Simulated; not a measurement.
# MgCu: a trial structure relaxed, part 2 of 4

Aim: relax MgCu from this start, CrB type (Cmcm, No. 63), and see where it ends.

DFT PBE, scalar-relativistic, plane waves, PAW.

### Step 3. Rough relaxation on the coarse mesh

The input, input.yaml:

```yaml
crystal:
  lattice:
    - [1.8117548167, -4.780339567, 0.0]
    - [1.8117548167, 4.780339567, 0.0]
    - [0.0, 0.0, 3.5990264602]
  atoms:
    - { symbol: Mg, position: [0.854, 0.146, 0.75] }
    - { symbol: Mg, position: [0.146, 0.854, 0.25] }
    - { symbol: Cu, position: [0.55, 0.45, 0.75] }
    - { symbol: Cu, position: [0.45, 0.55, 0.25] }
basis:
  ecutwfc: 420
kpoints:
  mp_grid: { grid: [6, 6, 6] }
hamiltonian:
  xc: pbe
scf:
  occupations: { method: gaussian, width: 0.1 }
  lower_state_search: "off"
output:
  forces: true
  stress: true
  eigenvalues: true
relax:
  adjacent_minimum: "off"
  f_tol: 0.04
  max_steps: 70
  cell: { stress_tol: 0.4 }
```

Run with:

```console
> dft run input.yaml --threads 1 --pin off --max-ram 2560MiB --backend cpu --events-out ev --progress --plain --runs-dir out
```

What it wrote:

```text
Warning: RAYON_NUM_THREADS=1 ignored (pool sized by the plan → 1); use --threads N
Engine: dft, x86_64-unknown-linux-gnu
Pseudopotentials: kind: paw
Pseudopotential: Mg, paw, valence charge 10, recommended cutoff 420 eV (normal), Mg.paw
Pseudopotential: Cu, paw, valence charge 19, recommended cutoff 420 eV (normal), Cu.paw
Functional definition: PBE
  parameter kappa = 0.804
  parameter beta = 0.06672455060314922
  exchange = pbe_x(kappa = kappa, mu = beta*pi^2/3)
  correlation = pbe_c(beta = beta)
Crystal: 4 atoms, lattice volume = 62.341 Å³
Basis set: ecut = 420 eV, 1205 PW (Γ), exchange–correlation on 72×72×50 points (8 copies of the dense FFT grid, shifted against one another)
Bands: 35, of which v1, the nominal top of the filled ones, is band 29 counted from 1 (28 counted from 0)
Symmetry: 8 space group operations
Space group: Cmcm (ITA 63), of the structure as read, at distance tolerance 4.0e-5 Å
k-points: 52 of 216
Non-local potential: Mg, projectors of the file, l = 0: 3, l = 1: 2, l = 2: 1
Non-local potential: Cu, projectors of the file, l = 0: 3, l = 1: 2, l = 2: 3, l = 3: 1
PAW form: soft (Blöchl's): semilocal exchange-correlation on the pseudo side does not see the compensation charge
PAW one-centre angular grid: Mg, 110 points (default); XC on 64 Gauss nodes
PAW one-centre angular grid: Cu, 590 points (default); XC on 64 Gauss nodes
Initial density: superposition of atomic densities (neutral atoms: chi_scale 0, normalization atom), corrected by the library's trained network
Initial wavefunctions: pseudopotential atomic-orbital guess
Functional: x = pbe(κ = 0.804, μ = 0.2195149727645171), c = pbe(β = 0.06672455060314922)
SCF iter   1: F=—  HF=-17096.926822 eV  |F-HF|=—  |Δ(HF+E_count)|=         —  Δρ=1.83e-3  dr2=2.62e-3  ethr=1.77e-3  ⟨swp⟩=5.9  Hψ=6717  notcnv=0  defer=1
preconditioner: auto → Kerker (q_TF=auto, 2.696 Å⁻¹)  [metal: Δε(μ)=0.019 eV  Ē_g=8.058 eV  σ=0.100 eV  W_gap=0.11  n_scr=26 (ndim 8)  ℏωp=24.0 eV  f_vac=0.000  D(μ)=0.63/eV (n_scr^D=2)]
SCF iter   2: F=—  HF=-17096.927795 eV  |F-HF|=—  |Δ(HF+E_count)|=   9.73e-4  Δρ=1.12e-3  dr2=1.52e-3  ethr=4.51e-6  ⟨swp⟩=2.2  Hψ=3167  notcnv=0  defer=1
SCF iter   3: F=—  HF=-17096.927826 eV  |F-HF|=—  |Δ(HF+E_count)|=   3.16e-5  Δρ=1.69e-3  dr2=1.10e-3  ethr=2.62e-6  ⟨swp⟩=2.0  Hψ=2401  notcnv=0  defer=1
SCF iter   4: F=—  HF=-17096.927520 eV  |F-HF|=—  |Δ(HF+E_count)|=   3.06e-4  Δρ=6.94e-4  dr2=3.37e-4  ethr=1.90e-6  ⟨swp⟩=2.0  Hψ=2704  notcnv=0  defer=1
SCF iter   5: F=—  HF=-17096.927454 eV  |F-HF|=—  |Δ(HF+E_count)|=   6.64e-5  Δρ=1.71e-4  dr2=3.28e-5  ethr=5.81e-7  ⟨swp⟩=1.6  Hψ=1820  notcnv=0  defer=1
SCF iter   6: F=—  HF=-17096.927466 eV  |F-HF|=—  |Δ(HF+E_count)|=   1.28e-5  Δρ=1.24e-4  dr2=5.41e-6  ethr=5.66e-8  ⟨swp⟩=2.0  Hψ=2348  notcnv=0  defer=1
SCF iter   7: F=—  HF=-17096.927468 eV  |F-HF|=—  |Δ(HF+E_count)|=   1.21e-6  Δρ=1.64e-5  dr2=2.47e-7  ethr=9.33e-9  ⟨swp⟩=2.0  Hψ=2256  notcnv=0  defer=1
SCF iter   8: F=-17096.927468 eV  HF=-17096.927468 eV  |F-HF|=2.25e-9  |Δ(HF+E_count)|=   4.88e-8  Δρ=6.65e-6  dr2=2.58e-8  ethr=1.72e-10  ⟨swp⟩=7.4  Hψ=7789  notcnv=0
SCF 1 converged in 8 iterations: F = -17096.927468 eV  dr2 = 2.58e-8
relax step   1: F+E_penalty+E_count = -17096.92746751 eV  Δ(F+E_penalty+E_count) = +0.000e0 eV  max|allowed force component| = 3.863e0 eV/Å  Δτ_max = 0.0000 Å  P = +17.828 GPa  Ω = 62.341 Å³  (8 SCF iters, dr2 threshold 1.00e-7 eV, accepted)
Crystal: 4 atoms, lattice volume = 66.294 Å³
Basis set: ecut = 420 eV, 1311 PW (Γ), exchange–correlation on 72×72×50 points (8 copies of the dense FFT grid, shifted against one another)
Initial density: handed on by an earlier stage of this run
Initial wavefunctions: those handed on with the density
iter 1 solved again at ethr=3.91e-4 eV; its pass at ethr=3.10e-3 eV (dr2=2.27e-1 eV) is discarded
SCF iter   1: F=—  HF=-17097.909098 eV  |F-HF|=—  |Δ(HF+E_count)|=         —  Δρ=2.14e-2  dr2=2.30e-1  ethr=3.91e-4  ⟨swp⟩=1.1  Hψ=9242  notcnv=0
preconditioner: auto → Kerker (q_TF=auto, 2.668 Å⁻¹)  [metal: Δε(μ)=0.065 eV  Ē_g=7.746 eV  σ=0.100 eV  W_gap=0.34  n_scr=26 (ndim 8)  ℏωp=23.3 eV  f_vac=0.000  D(μ)=1.33/eV (n_scr^D=8)]
SCF iter   2: F=—  HF=-17097.869232 eV  |F-HF|=—  |Δ(HF+E_count)|=   3.99e-2  Δρ=1.42e-2  dr2=6.17e-2  ethr=3.91e-4  ⟨swp⟩=2.0  Hψ=2743  notcnv=0
SCF iter   3: F=—  HF=-17097.848511 eV  |F-HF|=—  |Δ(HF+E_count)|=   2.07e-2  Δρ=6.51e-3  dr2=2.05e-2  ethr=1.06e-4  ⟨swp⟩=2.0  Hψ=3085  notcnv=0  defer=59
SCF iter   4: F=—  HF=-17097.842913 eV  |F-HF|=—  |Δ(HF+E_count)|=   5.60e-3  Δρ=2.30e-3  dr2=2.61e-3  ethr=3.54e-5  ⟨swp⟩=2.0  Hψ=2601  notcnv=0  defer=59
SCF iter   5: F=—  HF=-17097.842549 eV  |F-HF|=—  |Δ(HF+E_count)|=   3.65e-4  Δρ=5.85e-4  dr2=3.02e-4  ethr=4.49e-6  ⟨swp⟩=2.8  Hψ=3072  notcnv=0  defer=59
SCF iter   6: F=—  HF=-17097.842462 eV  |F-HF|=—  |Δ(HF+E_count)|=   8.69e-5  Δρ=1.88e-4  dr2=6.85e-5  ethr=5.21e-7  ⟨swp⟩=2.6  Hψ=2887  notcnv=0  defer=59
SCF iter   7: F=—  HF=-17097.842444 eV  |F-HF|=—  |Δ(HF+E_count)|=   1.73e-5  Δρ=4.84e-5  dr2=2.19e-6  ethr=1.18e-7  ⟨swp⟩=2.7  Hψ=2759  notcnv=0  defer=59
SCF iter   8: F=-17097.842444 eV  HF=-17097.842444 eV  |F-HF|=8.87e-9  |Δ(HF+E_count)|=   6.83e-7  Δρ=1.36e-5  dr2=1.40e-7  ethr=6.90e-10  ⟨swp⟩=9.1  Hψ=8946  notcnv=0
SCF 2 converged in 8 iterations: F = -17097.842444 eV  dr2 = 1.40e-7
relax step   2: F+E_penalty+E_count = -17097.84244371 eV  Δ(F+E_penalty+E_count) = -9.150e-1 eV  max|allowed force component| = 1.517e0 eV/Å  Δτ_max = 0.0880 Å  P = +5.795 GPa  Ω = 66.294 Å³  energy of the carried Pulay correction = -9.376e-4 eV  (8 SCF iters, dr2 threshold 4.00e-7 eV, accepted)
Crystal: 4 atoms, lattice volume = 68.228 Å³
Basis set: ecut = 420 eV, 1321 PW (Γ), exchange–correlation on 72×72×50 points (8 copies of the dense FFT grid, shifted against one another)
iter 1 solved again at ethr=1.30e-4 eV; its pass at ethr=3.10e-3 eV (dr2=7.53e-2 eV) is discarded
SCF iter   1: F=—  HF=-17098.131041 eV  |F-HF|=—  |Δ(HF+E_count)|=         —  Δρ=1.35e-2  dr2=7.52e-2  ethr=1.30e-4  ⟨swp⟩=1.1  Hψ=10258  notcnv=0
preconditioner: auto → Kerker (q_TF=auto, 2.655 Å⁻¹)  [metal: Δε(μ)=0.040 eV  Ē_g=7.408 eV  σ=0.100 eV  W_gap=0.22  n_scr=26 (ndim 8)  ℏωp=22.9 eV  f_vac=0.000  D(μ)=1.23/eV (n_scr^D=4)]
SCF iter   2: F=—  HF=-17098.114300 eV  |F-HF|=—  |Δ(HF+E_count)|=   1.67e-2  Δρ=5.95e-3  dr2=1.49e-2  ethr=1.30e-4  ⟨swp⟩=2.4  Hψ=2974  notcnv=0
SCF iter   3: F=—  HF=-17098.109304 eV  |F-HF|=—  |Δ(HF+E_count)|=   5.00e-3  Δρ=2.95e-3  dr2=4.59e-3  ethr=2.56e-5  ⟨swp⟩=2.0  Hψ=3211  notcnv=0
SCF iter   4: F=—  HF=-17098.108480 eV  |F-HF|=—  |Δ(HF+E_count)|=   8.24e-4  Δρ=8.73e-4  dr2=9.23e-4  ethr=7.91e-6  ⟨swp⟩=2.0  Hψ=2404  notcnv=0
SCF iter   5: F=—  HF=-17098.108349 eV  |F-HF|=—  |Δ(HF+E_count)|=   1.31e-4  Δρ=1.72e-4  dr2=5.80e-5  ethr=1.59e-6  ⟨swp⟩=1.8  Hψ=1890  notcnv=0
SCF iter   6: F=—  HF=-17098.108323 eV  |F-HF|=—  |Δ(HF+E_count)|=   2.58e-5  Δρ=6.37e-5  dr2=4.98e-6  ethr=1.00e-7  ⟨swp⟩=2.4  Hψ=2738  notcnv=0
SCF iter   7: F=—  HF=-17098.108322 eV  |F-HF|=—  |Δ(HF+E_count)|=   1.31e-6  Δρ=2.30e-5  dr2=3.41e-7  ethr=6.90e-10  ⟨swp⟩=5.5  Hψ=10233  notcnv=0
SCF iter   8: F=-17098.108322 eV  HF=-17098.108322 eV  |F-HF|=2.98e-9  |Δ(HF+E_count)|=   5.83e-8  Δρ=8.74e-6  dr2=5.67e-8  ethr=5.87e-10  ⟨swp⟩=4.7  Hψ=7400  notcnv=0
SCF 3 converged in 8 iterations: F = -17098.108322 eV  dr2 = 5.67e-8
relax step   3: F+E_penalty+E_count = -17098.10832163 eV  Δ(F+E_penalty+E_count) = -2.659e-1 eV  max|allowed force component| = 4.039e-1 eV/Å  Δτ_max = 0.0606 Å  P = +0.487 GPa  Ω = 68.228 Å³  energy of the carried Pulay correction = -1.376e-3 eV  (8 SCF iters, dr2 threshold 4.00e-7 eV, accepted)
[... from here on, the SCF cycles and remarks between the steps are left out ...]
relax step   4: F+E_penalty+E_count = -17098.13136069 eV  Δ(F+E_penalty+E_count) = -2.304e-2 eV  max|allowed force component| = 1.029e-1 eV/Å  Δτ_max = 0.0691 Å  P = -0.364 GPa  Ω = 68.117 Å³  energy of the carried Pulay correction = -1.351e-3 eV  (7 SCF iters, dr2 threshold 4.00e-7 eV, accepted)
relax step   5: F+E_penalty+E_count = -17098.14494439 eV  Δ(F+E_penalty+E_count) = -1.358e-2 eV  max|allowed force component| = 3.700e-2 eV/Å  Δτ_max = 0.0341 Å  P = +0.147 GPa  Ω = 67.238 Å³  energy of the carried Pulay correction = -1.153e-3 eV  (7 SCF iters, dr2 threshold 4.00e-7 eV, accepted)
relax step   6: F+E_penalty+E_count = -17098.16516380 eV  Δ(F+E_penalty+E_count) = -2.022e-2 eV  max|allowed force component| = 1.049e-1 eV/Å  Δτ_max = 0.0619 Å  P = +0.591 GPa  Ω = 65.542 Å³  energy of the carried Pulay correction = -7.637e-4 eV  (7 SCF iters, dr2 threshold 4.00e-7 eV, accepted)
relax step   7: F+E_penalty+E_count = -17098.16953328 eV  Δ(F+E_penalty+E_count) = -4.369e-3 eV  max|allowed force component| = 5.277e-2 eV/Å  Δτ_max = 0.0254 Å  P = -0.645 GPa  Ω = 66.412 Å³  energy of the carried Pulay correction = -9.647e-4 eV  (7 SCF iters, dr2 threshold 4.00e-7 eV, accepted)
relax step   8: F+E_penalty+E_count = -17098.17270229 eV  Δ(F+E_penalty+E_count) = -3.169e-3 eV  max|allowed force component| = 4.364e-2 eV/Å  Δτ_max = 0.0076 Å  P = +0.501 GPa  Ω = 65.461 Å³  energy of the carried Pulay correction = -7.449e-4 eV  (7 SCF iters, dr2 threshold 4.00e-7 eV, accepted)
relax step   9: F+E_penalty+E_count = -17098.17325423 eV  Δ(F+E_penalty+E_count) = -5.519e-4 eV  max|allowed force component| = 4.199e-2 eV/Å  Δτ_max = 0.0171 Å  P = -0.446 GPa  Ω = 66.074 Å³  energy of the carried Pulay correction = -8.870e-4 eV  (7 SCF iters, dr2 threshold 4.00e-7 eV, accepted)
relax step  10: F+E_penalty+E_count = -17098.17583791 eV  Δ(F+E_penalty+E_count) = -2.584e-3 eV  max|allowed force component| = 2.955e-2 eV/Å  Δτ_max = 0.0038 Å  P = -0.081 GPa  Ω = 65.518 Å³  energy of the carried Pulay correction = -7.580e-4 eV  (7 SCF iters, dr2 threshold 4.00e-7 eV, accepted)
relax step  11: F+E_penalty+E_count = -17098.18679815 eV  Δ(F+E_penalty+E_count) = -1.096e-2 eV  max|allowed force component| = 6.835e-2 eV/Å  Δτ_max = 0.0174 Å  P = -0.191 GPa  Ω = 64.944 Å³  energy of the carried Pulay correction = -6.241e-4 eV  (6 SCF iters, dr2 threshold 4.00e-7 eV, accepted)
relax step  12: F+E_penalty+E_count = -17098.18755498 eV  Δ(F+E_penalty+E_count) = -7.568e-4 eV  max|allowed force component| = 1.266e-1 eV/Å  Δτ_max = 0.0338 Å  P = +0.131 GPa  Ω = 63.400 Å³  energy of the carried Pulay correction = -2.569e-4 eV  (7 SCF iters, dr2 threshold 4.00e-7 eV, accepted)
relax step  13: F+E_penalty+E_count = -17098.20266444 eV  Δ(F+E_penalty+E_count) = -1.511e-2 eV  max|allowed force component| = 2.139e-2 eV/Å  Δτ_max = 0.0424 Å  P = -0.120 GPa  Ω = 64.399 Å³  energy of the carried Pulay correction = -4.954e-4 eV  (7 SCF iters, dr2 threshold 4.00e-7 eV, accepted)
relax step  14: F+E_penalty+E_count = -17098.20394003 eV  Δ(F+E_penalty+E_count) = -1.276e-3 eV  max|allowed force component| = 3.998e-3 eV/Å  Δτ_max = 0.0083 Å  P = +0.050 GPa  Ω = 64.099 Å³  energy of the carried Pulay correction = -4.242e-4 eV  (6 SCF iters, dr2 threshold 4.00e-7 eV, accepted)
relax step  15: F+E_penalty+E_count = -17098.23459581 eV  Δ(F+E_penalty+E_count) = -3.066e-2 eV  max|allowed force component| = 1.372e-2 eV/Å  Δτ_max = 0.0000 Å  P = +0.994 GPa  Ω = 64.099 Å³  stress off target by 2.23e0 GPa  SCF on the basis re-selected at this cell (its energy is not comparable with the rows above)  (8 SCF iters)
relax step  16: F+E_penalty+E_count = -17098.24153463 eV  Δ(F+E_penalty+E_count) = -6.939e-3 eV  max|allowed force component| = 3.480e-2 eV/Å  Δτ_max = 0.0078 Å  P = -0.208 GPa  Ω = 65.093 Å³  energy of the carried Pulay correction = -2.789e-4 eV  (7 SCF iters, dr2 threshold 4.00e-7 eV, accepted)
iter 1 solved again at ethr=8.77e-9 eV; its pass at ethr=3.10e-3 eV (dr2=5.09e-6 eV) is discarded
SCF iter   1: F=—  HF=-17098.241386 eV  |F-HF|=—  |Δ(HF+E_count)|=         —  Δρ=3.85e-4  dr2=2.10e-6  ethr=8.77e-9  ⟨swp⟩=4.1  Hψ=12329  notcnv=0
preconditioner: auto → Kerker (q_TF=auto, 2.676 Å⁻¹)  [metal: Δε(μ)=0.032 eV  Ē_g=7.492 eV  σ=0.100 eV  W_gap=0.18  n_scr=22 (ndim 8)  ℏωp=23.5 eV  f_vac=0.000  D(μ)=1.41/eV (n_scr^D=8)]
SCF iter   2: F=—  HF=-17098.241657 eV  |F-HF|=—  |Δ(HF+E_count)|=   2.71e-4  Δρ=1.95e-4  dr2=5.70e-7  ethr=3.61e-9  ⟨swp⟩=2.2  Hψ=2567  notcnv=0
SCF iter   3: F=—  HF=-17098.241755 eV  |F-HF|=—  |Δ(HF+E_count)|=   9.83e-5  Δρ=1.43e-5  dr2=4.82e-8  ethr=9.83e-10  ⟨swp⟩=2.2  Hψ=2436  notcnv=0
SCF iter   4: F=—  HF=-17098.241755 eV  |F-HF|=—  |Δ(HF+E_count)|=   1.37e-7  Δρ=1.95e-6  dr2=2.68e-9  ethr=8.31e-11  ⟨swp⟩=2.0  Hψ=2837  notcnv=0
iter 5 did not close the SCF: its close was put off for the readings that it lacked (scf_convergence_deferred on its scf_iter line)
SCF iter   5: F=-17098.241755 eV  HF=-17098.241755 eV  |F-HF|=2.11e-10  |Δ(HF+E_count)|=   1.52e-9  Δρ=7.61e-7  dr2=6.23e-10  ethr=4.63e-12  ⟨swp⟩=2.1  Hψ=3220  notcnv=0
SCF iter   6: F=-17098.241755 eV  HF=-17098.241755 eV  |F-HF|=2.18e-11  |Δ(HF+E_count)|=  3.64e-12  Δρ=3.06e-7  dr2=6.66e-11  ethr=1.07e-12  ⟨swp⟩=2.2  Hψ=5674  notcnv=0
SCF 17 converged in 6 iterations: F = -17098.241755 eV  dr2 = 6.66e-11
relax step  17: F+E_penalty+E_count = -17098.24175549 eV  Δ(F+E_penalty+E_count) = -2.209e-4 eV  max|allowed force component| = 3.483e-2 eV/Å  Δτ_max = 0.0000 Å  P = -0.221 GPa  Ω = 65.093 Å³  stress off target by 3.32e-1 GPa  SCF on the basis re-selected at this cell (its energy is not comparable with the rows above)  (6 SCF iters)
basis re-selected at this cell: Δ(F+E_penalty+E_count) = -2.209e-4 eV, ΔP = -0.013 GPa vs the last step (what re-selecting the basis moved, of the pressure what is left beyond the Pulay correction that the steps carried, after the strain that the cell walked since its last selection, with what the two solves' SCF thresholds leave and, on support functions, any second-order correction that the steps lacked; it is no measure of the basis error at this ecutwfc). This SCF's stress stands 3.32e-1 GPa from its target on what of the cell is left free (relax.cell.stress_tol is 4.00e-1 GPa) and its largest allowed force component is 3.48e-2 eV/Å (relax.f_tol is 4.00e-2 eV/Å): within both
SCF converged after 6 iterations
Free energy (F): -17098.241755 eV
Harris-Foulkes:  -17098.241755 eV  (|F-HF|=2.18e-11)
Internal energy: -17098.234706 eV  (E = F + TS)
E sigma→0 (E₀):  -17098.238231 eV
Entropy (-TS):   -0.007049 eV (-1.762 meV/atom)
Fermi energy:    10.075374 eV
--- Per-component energies (eV) ---
  E_band       = -1596.958554
  E_kinetic    = 751.255349
  E_local      = -13248.050270  (includes V_loc(G=0)·N_el)
  E_nonlocal   = 970.486199
  E_hartree    = 5597.575535
  E_xc         = -236.239637
  E_vxc        = -304.746530  (∫ρ·V_xc dr)
  E_paw        = -3911.203826  (= ΣΔE_a)
  E_vpaw       = -961.055443  (= ΣTr[D̂ρ^β])
  E_aug_tail   = 0.000557  (compensation charges beyond the density's cutoff)
  E_ewald      = -7022.058612
  E_smearing   = -0.007049  (= −TS)
  E_closure    = 0.000000  (closes the sum)
  Σ components = -17098.241755   (vs F -17098.241755, Δ=0.00e0)
--- Forces (eV/Å), atoms counted from 1 ---
  atom   1  Mg    -0.00000000     0.03482997    -0.00000000
  atom   2  Mg     0.00000000    -0.03482997     0.00000000
  atom   3  Cu     0.00000000    -0.00044343     0.00000000
  atom   4  Cu    -0.00000000     0.00044343    -0.00000000
  max |Σ_I F_I| component: 2.78e-17 eV/Å
--- Stress (GPa, compression-positive) ---
       -0.038225       0.000000       0.000000
        0.000000      -0.332083       0.000000
        0.000000       0.000000      -0.292864
  P = ⅓ Tr σ = -0.2211 GPa (-2.211 kbar)
--- Band table (eV; the first three rows and the last of 52) ---
  k-point 0: bands = ["-102.6441", "-102.6395", "-65.4652", "-65.4635", "-60.0489", "-60.0456", "-60.0322", "-60.0103", "-59.9664", "-59.9616", "-32.2202", "-32.2183", "-32.2096", "-32.2083", "-32.2077", "-32.2054", "2.0179", "5.9980", "6.5099", "6.6194", "6.7762", "6.8091", "7.2355", "7.3813", "7.4223", "7.5267", "7.7301", "8.4999", "8.7093", "9.6781", "12.3774", "15.8432", "16.0702", "16.4749", "17.1524"]
  k-point 1: bands = ["-102.6438", "-102.6398", "-65.4651", "-65.4636", "-60.0494", "-60.0462", "-60.0300", "-60.0113", "-59.9661", "-59.9620", "-32.2203", "-32.2185", "-32.2093", "-32.2081", "-32.2077", "-32.2056", "2.2543", "5.9871", "6.5328", "6.5622", "6.7236", "6.7617", "7.2254", "7.3887", "7.5052", "7.5590", "7.7329", "8.1652", "8.7632", "8.9600", "13.9679", "14.1694", "14.1801", "18.9491", "19.0896"]
  k-point 2: bands = ["-102.6430", "-102.6406", "-65.4648", "-65.4639", "-60.0498", "-60.0477", "-60.0250", "-60.0145", "-59.9652", "-59.9628", "-32.2204", "-32.2192", "-32.2085", "-32.2078", "-32.2077", "-32.2064", "2.9529", "5.4307", "6.2002", "6.4687", "6.6972", "6.8683", "7.2214", "7.3166", "7.5184", "7.6263", "7.6450", "7.7248", "9.0238", "9.1619", "12.3120", "12.4728", "17.1110", "20.3772", "21.1925"]
  k-point 51: bands = ["-102.6418", "-102.6418", "-65.4643", "-65.4643", "-60.0492", "-60.0492", "-60.0193", "-60.0193", "-59.9640", "-59.9640", "-32.2210", "-32.2210", "-32.2075", "-32.2075", "-32.2068", "-32.2068", "4.9570", "4.9570", "5.6896", "5.6896", "6.7759", "6.7759", "6.9810", "6.9810", "7.2605", "7.2605", "7.6787", "7.6787", "8.0244", "8.0244", "16.5705", "16.5705", "17.8459", "17.8459", "20.6175"]
--- Relaxed structure (15 steps of the walk, 15 accepted, 2 SCFs on fresh bases) ---
  F+E_penalty+E_count = -17098.24175549 eV   max|allowed force component| = 3.483e-2 eV/Å   (the final SCF, on the basis selected at the relaxed cell)
  cell:  # Å, volume = 65.0930 Å³
    - [1.4756914444270794, -5.151279151739177, -7.090967109989038e-17]
    - [1.4756914444270794, 5.151279151739177, 7.090967109989038e-17]
    - [1.0335677344969415e-32, 5.338653854934082e-17, 4.281479504141859]
  atoms:
    - { symbol: Mg, position: [0.8423295085579057, 0.15767049144209433, 0.7500000000000001] }
    - { symbol: Mg, position: [0.15767049144209433, 0.8423295085579057, 0.25000000000000006] }
    - { symbol: Cu, position: [0.5674027187557907, 0.43259728124420926, 0.7500000000000001] }
    - { symbol: Cu, position: [0.43259728124420926, 0.5674027187557907, 0.25000000000000006] }
```

Wall time 2.6 min (1 thread of Intel Xeon Platinum 8259CL at 2.50GHz (Skylake/Cascade Lake), shared host); peak memory 0.47 GiB.

The steps of the relaxation:

```csv
step,energy from step 1 (eV/cell),largest force component (eV/Å),pressure (GPa),volume (Å³)
1,0.0000,3.8633,17.83,62.34
2,-0.9150,1.5171,5.80,66.29
3,-1.1809,0.4039,0.49,68.23
4,-1.2039,0.1029,-0.36,68.12
5,-1.2175,0.0370,0.15,67.24
6,-1.2377,0.1049,0.59,65.54
7,-1.2421,0.0528,-0.65,66.41
8,-1.2452,0.0436,0.50,65.46
9,-1.2458,0.0420,-0.45,66.07
10,-1.2484,0.0295,-0.08,65.52
11,-1.2593,0.0683,-0.19,64.94
12,-1.2601,0.1266,0.13,63.40
13,-1.2752,0.0214,-0.12,64.40
14,-1.2765,0.0040,0.05,64.10
15,-1.3071,0.0137,0.99,64.10
16,-1.3141,0.0348,-0.21,65.09
17,-1.3143,0.0348,-0.22,65.09
```

Step 1 is the start. Steps 15, 17 each repeat the geometry before them on a plane-wave basis chosen anew, so the energy can jump there without any move.

Lengths and angles in the start's conventional setting:

|  | before | after | change |
| --- | --- | --- | --- |
| a (Å) | 3.624 | 2.951 | -18.5 % |
| b (Å) | 9.561 | 10.303 | +7.8 % |
| c (Å) | 3.599 | 4.281 | +19.0 % |
| volume (Å³/atom) | 15.59 | 16.27 | +4.4 % |
| shortest distance (Å) | 2.038 | 2.552 | +25.2 % |
| space group (0.01 Å) | Cmcm | Cmcm | same |

The run keeps the 8 symmetry operations of the start, so it could not have lowered the symmetry.

(Continued in part 3 of 4.)
